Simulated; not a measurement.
Runs of the program on Ba2Tl5V3O12. The typed cell holds 22 atoms: a = 6.061 Å, b = 6.112 Å, c = 14.126 Å, α = 95.24°, β = 99.31°, γ = 113.97°. The cell was built by a generator and needn't be a form met in nature.

```csv
task,level,potentials or basis,cell,k mesh,cutoff (eV),target pressure (GPa),points for each segment of the path,gap on the mesh (eV),pressure (GPa),moment (μB),relaxed volume (Å³/atom),largest force (eV/Å)
relaxation of cell and atoms,PBE,built-in PAW,relaxed to 5 GPa,4 × 4 × 2,420,5,-,2.60,5.0,0.00,-,0.01
single point,PBE,SPMS NC,as given,5 × 5 × 2,1034,-,-,(a),0.0,0.00,-,0.03
relaxation of cell and atoms,PBE+D3(BJ),built-in PAW,relaxed,4 × 4 × 2,420,-,-,2.81,0.0,0.00,19.47,0.01
relaxation of cell and atoms,PBE+D3(BJ)-ATM,built-in PAW,relaxed,4 × 4 × 2,420,-,-,2.80,0.0,0.00,19.58,-
band structure,PBEsol,built-in PAW,as given,5 × 5 × 2,420,-,10,2.96,-3.0,0.00,-,(b)
```

Alike in all rows: spin collinear, ferromagnetic start; smearing fermi-dirac 0.05 eV.

Fill in the values left out.

(a) 3.03; (b) 0.34.

Caveats: spin-orbit coupling is left out, which as a rule narrows the gap of such compounds by several tenths of an eV; the starting moments weren't kept; the plane-wave basis is chosen anew once the cell has moved, so the energies of steps on either side of that aren't comparable (some runs); the volume moved by over 15 % (some runs); odd divisions of the mesh miss points on the zone boundary, where band edges often lie, so the gap on the mesh can be too wide (some runs); the k mesh misses the band edges, so the gap on the mesh is wider than the one along the path (some runs); the PAW data sets come from PBE, with cores solved anew for the run's functional, which leaves a small shift of forces and pressure (some runs).

A k mesh can miss the band edges, and the runs leave out spin-orbit coupling on Ba, Tl.

Time and hardware: 5 timed runs behind this (inputs of 22 atoms) needed 79 s to 26 min of wall time each (median 14 min), on 8 threads of various AMD EPYC and Intel Xeon processors. Of these: PBEsol band structure, 79 s; PBE single point, 3.1 min; PBE cell relaxation, 14 min; PBE+D3(BJ) cell relaxation, 14 min. Launch command: `dft run input.yaml --threads 8 --pin off --max-ram 20480MiB --backend cpu --events-out ev --progress --plain --runs-dir out`. Each time covers all that its run computed. The hosts were shared with other jobs. The program was a development build.
